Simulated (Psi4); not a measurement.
**DSD-PBEP86/def2-SVP (core potential, density fitting for correlation) run of C3H9Sb (trimethylantimony)**

What is the vertical ionisation energy of C3H9Sb (trimethylantimony) at DSD-PBEP86/def2-SVP (core potential, density fitting for correlation)? The job is set up through a Python script.

The results are computed with Psi4 1.11.

2 further runs of the same task are left out: 2 set aside as unsound or not needed. Runs told in other sessions of the task aren't counted.

## (1) The system as given

C3H9Sb: 13 atoms, total charge 0, spin state singlet. As SMILES, `C[Sb](C)C`. The shape is that of a PBE0-D4/def2-TZVP optimisation.

Bond lengths: C1–Sb2 2.157 Å, Sb2–C3 2.157 Å, Sb2–C4 2.157 Å, C1–H5 1.091 Å, C1–H6 1.091 Å, C1–H7 1.091 Å, C3–H8 1.091 Å, C3–H9 1.091 Å, C3–H10 1.091 Å, C4–H11 1.091 Å, C4–H12 1.091 Å, C4–H13 1.091 Å. Some angles: C1–Sb2–C3 94.6°, C1–Sb2–C4 94.6°, C3–Sb2–C4 94.6°, Sb2–C1–H5 109.7°, Sb2–C1–H6 110.0°, Sb2–C1–H7 109.7°, Sb2–C3–H8 110.0°, Sb2–C3–H9 109.7°, Sb2–C3–H10 109.7°, Sb2–C4–H11 109.7°.

## (2) The energy at DSD-PBEP86/def2-SVP (core potential, density fitting for correlation)

run.py reads:

```python
import psi4

psi4.set_memory(2200000000)
psi4.set_num_threads(1)
psi4.set_output_file('c3h9sb.out', False)

geom = psi4.geometry("""
C     -0.627060     1.613630    -0.596750
Sb     0.652600    -0.078480    -0.986730
C      1.547960    -0.074710     0.975700
C     -0.846730    -1.547890    -0.491030
H     -0.031480     2.527050    -0.572700
H     -1.133390     1.486100     0.361170
H     -1.370260     1.702910    -1.390050
H      0.772940     0.002250     1.739680
H      2.112440    -0.996110     1.124100
H      2.230910     0.770880     1.066340
H     -0.382820    -2.531060    -0.402650
H     -1.598280    -1.586820    -1.280530
H     -1.326820    -1.287750     0.453470
symmetry c1
no_reorient
no_com
""")

psi4.set_options({
    'basis': 'def2-SVP',
    'puream': True,
    'e_convergence': 1e-09,
    'd_convergence': 1e-08,
    'scf_type': 'pk',
    'dft_radial_points': 99,
    'dft_spherical_points': 590,
    'num_frozen_docc': 7,
})

E, wfn = psi4.energy('dsd-pbep86', molecule=geom, return_wfn=True)
print(f'total energy {E:.8f} hartree = {E * 27.211386:.5f} eV')
```

Command:

```bash
$ python run.py
```

c3h9sb.out:

```text
[...]
    !!!  WARNING: ECP capability is in beta. Please check occupations closely.  !!!
[...]
  Running in c1 symmetry.
[...]
  Nuclear repulsion =  208.560504581022741
[...]
  Multiplicity = 1
[...]
  Nalpha       = 25
  Nbeta        = 25
[...]
    Number of basis functions: 113
[...]
   @RKS iter   1:  -358.52080739902601   -2.26849e+00   6.35367e-03 ADIIS/DIIS
[...]
   @RKS iter  11:  -358.82131226942153   -3.29692e-12   2.16142e-09 DIIS
[...]
    Orbital Energies [Eh]
    ---------------------
    Doubly Occupied:
       1A    -10.854511     2A    -10.854509     3A    -10.854481
       4A     -6.218584     5A     -4.344842     6A     -4.344842
       7A     -4.338548     8A     -1.492032     9A     -1.492031
      10A     -1.485547    11A     -1.485547    12A     -1.481967
      13A     -0.874917    14A     -0.830699    15A     -0.830692
      16A     -0.607226    17A     -0.525426    18A     -0.513178
      19A     -0.513157    20A     -0.496947    21A     -0.496929
      22A     -0.491611    23A     -0.368727    24A     -0.368719
      25A     -0.286872
[...]
  @RKS Final Energy:  -358.82131226942153
   => Energetics <=
    Nuclear Repulsion Energy =            208.5605045810227409
    One-Electron Energy =                -993.9180204872858440
    Two-Electron Energy =                 437.7641911461099653
    DFT Exchange-Correlation Energy =     -11.2279875092684041
    Empirical Dispersion Energy =           0.0000000000000000
    VV10 Nonlocal Energy =                  0.0000000000000000
    Total Energy =                       -358.8213122694215258
[...]
 Multipole Moments:
 ------------------------------------------------------------------------------------
     Multipole            Electronic (a.u.)      Nuclear  (a.u.)        Total (a.u.)
 ------------------------------------------------------------------------------------
 L = 1.  Multiply by 2.5417464519 to convert [e a0] to [Debye]
 Dipole X            :        -27.9784955           27.8319998           -0.1464957
 Dipole Y            :          3.3650402           -3.3474798            0.0175604
 Dipole Z            :         42.3027981          -42.0812528            0.2215453
 Magnitude           :                                                    0.2661798
[...]
```

Standard output:

```text
total energy -359.12358501 hartree = -9772.25049 eV
```

Run time: 30 s. Hardware: 1 thread of Intel Xeon Platinum 8488C (Sapphire Rapids), shared host; peak memory 0.87 GiB.

## (3) The doublet cation

job.py reads:

```python
import psi4

psi4.set_memory('2200 MB')
psi4.set_num_threads(1)
psi4.set_output_file('run.log', False)

geom = psi4.geometry("""
1 2
C     -0.627060     1.613630    -0.596750
Sb     0.652600    -0.078480    -0.986730
C      1.547960    -0.074710     0.975700
C     -0.846730    -1.547890    -0.491030
H     -0.031480     2.527050    -0.572700
H     -1.133390     1.486100     0.361170
H     -1.370260     1.702910    -1.390050
H      0.772940     0.002250     1.739680
H      2.112440    -0.996110     1.124100
H      2.230910     0.770880     1.066340
H     -0.382820    -2.531060    -0.402650
H     -1.598280    -1.586820    -1.280530
H     -1.326820    -1.287750     0.453470
symmetry c1
no_reorient
no_com
""")

psi4.set_options({
    'basis': 'def2-SVP',
    'reference': 'uks',
    'puream': True,
    'e_convergence': 1e-09,
    'd_convergence': 1e-08,
    'scf_type': 'pk',
    'dft_radial_points': 99,
    'dft_spherical_points': 590,
    'num_frozen_docc': 7,
    'maxiter': 100,
})

result, w = psi4.energy('DSD-PBEP86', return_wfn=True)
print(f'total energy {result:.8f} hartree = {result * 27.211386:.5f} eV')
for k, v in sorted(psi4.core.scalar_variables().items()):
    print(f'{k:45s} {v:18.10f}')
```

Command:

```bash
$ python job.py
```

run.log:

```text
[...]
    !!!  WARNING: ECP capability is in beta. Please check occupations closely.  !!!
[...]
  Running in c1 symmetry.
[...]
  Nuclear repulsion =  208.560504581022741
[...]
  Multiplicity = 2
[...]
  Nalpha       = 25
  Nbeta        = 24
[...]
    Number of basis functions: 113
[...]
   @UKS iter   1:  -358.26029465107280   -2.00798e+00   5.78198e-03 DIIS/ADIIS
[...]
   @UKS iter  16:  -358.52808590263322   -5.45697e-12   5.09394e-09 DIIS
[...]
   @S^2 Observed:                7.557346326E-01
[...]
    Orbital Energies [Eh]
    ---------------------
    Alpha Occupied:
       1A    -11.060184     2A    -11.060179     3A    -11.060151
       4A     -6.480770     5A     -4.609864     6A     -4.602179
       7A     -4.602179     8A     -1.752093     9A     -1.752092
      10A     -1.751688    11A     -1.745248    12A     -1.745247
      13A     -1.084255    14A     -1.028906    15A     -1.028897
      16A     -0.843759    17A     -0.723278    18A     -0.705252
      19A     -0.705231    20A     -0.693555    21A     -0.693539
      22A     -0.681096    23A     -0.582054    24A     -0.582044
      25A     -0.554874
    Alpha Virtual:
[...]
  @UKS Final Energy:  -358.52808590263322
   => Energetics <=
    Nuclear Repulsion Energy =            208.5605045810227409
    One-Electron Energy =                -982.7845736190733987
    Two-Electron Energy =                 426.8350824232161926
    DFT Exchange-Correlation Energy =     -11.1390992877988051
    Empirical Dispersion Energy =           0.0000000000000000
    VV10 Nonlocal Energy =                  0.0000000000000000
    Total Energy =                       -358.5280859026332223
  UHF NO Occupations:
  HONO-2 :   23  A 1.9994148
  HONO-1 :   24  A 1.9985254
[...]
 Multipole Moments:
 ------------------------------------------------------------------------------------
     Multipole            Electronic (a.u.)      Nuclear  (a.u.)        Total (a.u.)
 ------------------------------------------------------------------------------------
 L = 1.  Multiply by 2.5417464519 to convert [e a0] to [Debye]
 Dipole X            :        -27.0753310           27.8319998            0.7566688
 Dipole Y            :          3.2564240           -3.3474798           -0.0910558
 Dipole Z            :         40.9371949          -42.0812528           -1.1440579
 Magnitude           :                                                    1.3746663
[...]
```

On the terminal:

```text
total energy -358.81816709 hartree = -9763.93965 eV
CURRENT ENERGY                                   -358.8181670932
CURRENT REFERENCE ENERGY                         -358.5280859026
DD SOLVATION ENERGY                                 0.0000000000
DFT FUNCTIONAL TOTAL ENERGY                      -358.5280859026
DFT TOTAL ENERGY                                 -358.8181670932
DFT VV10 ENERGY                                     0.0000000000
DFT XC ENERGY                                     -11.1390992878
DOUBLE-HYBRID CORRECTION ENERGY                    -0.2900811906
DSD-PBEP86 DOUBLE-HYBRID CORRECTION ENERGY         -0.2900811906
DSD-PBEP86 TOTAL ENERGY                          -358.8181670932
GRID ELECTRONS ALPHA                               24.9999976468
GRID ELECTRONS BETA                                23.9999977956
GRID ELECTRONS TOTAL                               48.9999954424
NUCLEAR REPULSION ENERGY                          208.5605045810
ONE-ELECTRON ENERGY                              -982.7845736191
PCM POLARIZATION ENERGY                             0.0000000000
PE ENERGY                                           0.0000000000
SCF ITERATION ENERGY                             -358.5280859026
SCF ITERATIONS                                     16.0000000000
SCF TOTAL ENERGY                                 -358.5280859026
TWO-ELECTRON ENERGY                               426.8350824232
XC GRID RADIAL POINTS                              99.0000000000
XC GRID SPHERICAL POINTS                          590.0000000000
XC GRID TOTAL POINTS                           712140.0000000000
```

Run time: 54 s. Hardware: 1 thread of Intel Xeon Platinum 8488C (Sapphire Rapids), shared host; peak memory 0.87 GiB.

## (4) What came out

At DSD-PBEP86/def2-SVP (core potential, density fitting for correlation), 7 core orbitals frozen:

| quantity | value |
| --- | --- |
| singlet C3H9Sb: total energy | -359.12359 Eh |
| singlet C3H9Sb: HOMO energy (SCF part's orbitals) | -7.81 eV |
| singlet C3H9Sb: LUMO energy (SCF part's orbitals) | 2.45 eV |
| singlet C3H9Sb: HOMO–LUMO gap (SCF part's orbitals) | 10.26 eV |
| doublet cation: total energy | -358.81817 Eh |
| doublet cation: HOMO energy (SCF part's orbitals) (highest over α and β) | -15.10 eV |
| doublet cation: LUMO energy (SCF part's orbitals) (lowest over α and β) | -8.16 eV |
| doublet cation: ⟨S²⟩ | 0.756 |
| vertical ionisation energy (to the doublet cation) | 8.311 eV |

**Reading.** The vertical ionisation energy comes to 8.31 eV (192 kcal/mol). −ε(HOMO) before ionisation, 7.81 eV, is 0.50 eV below this ionisation energy. With no_com the log's rotational constants are taken about the origin, not the centre of mass, so they aren't the molecule's.
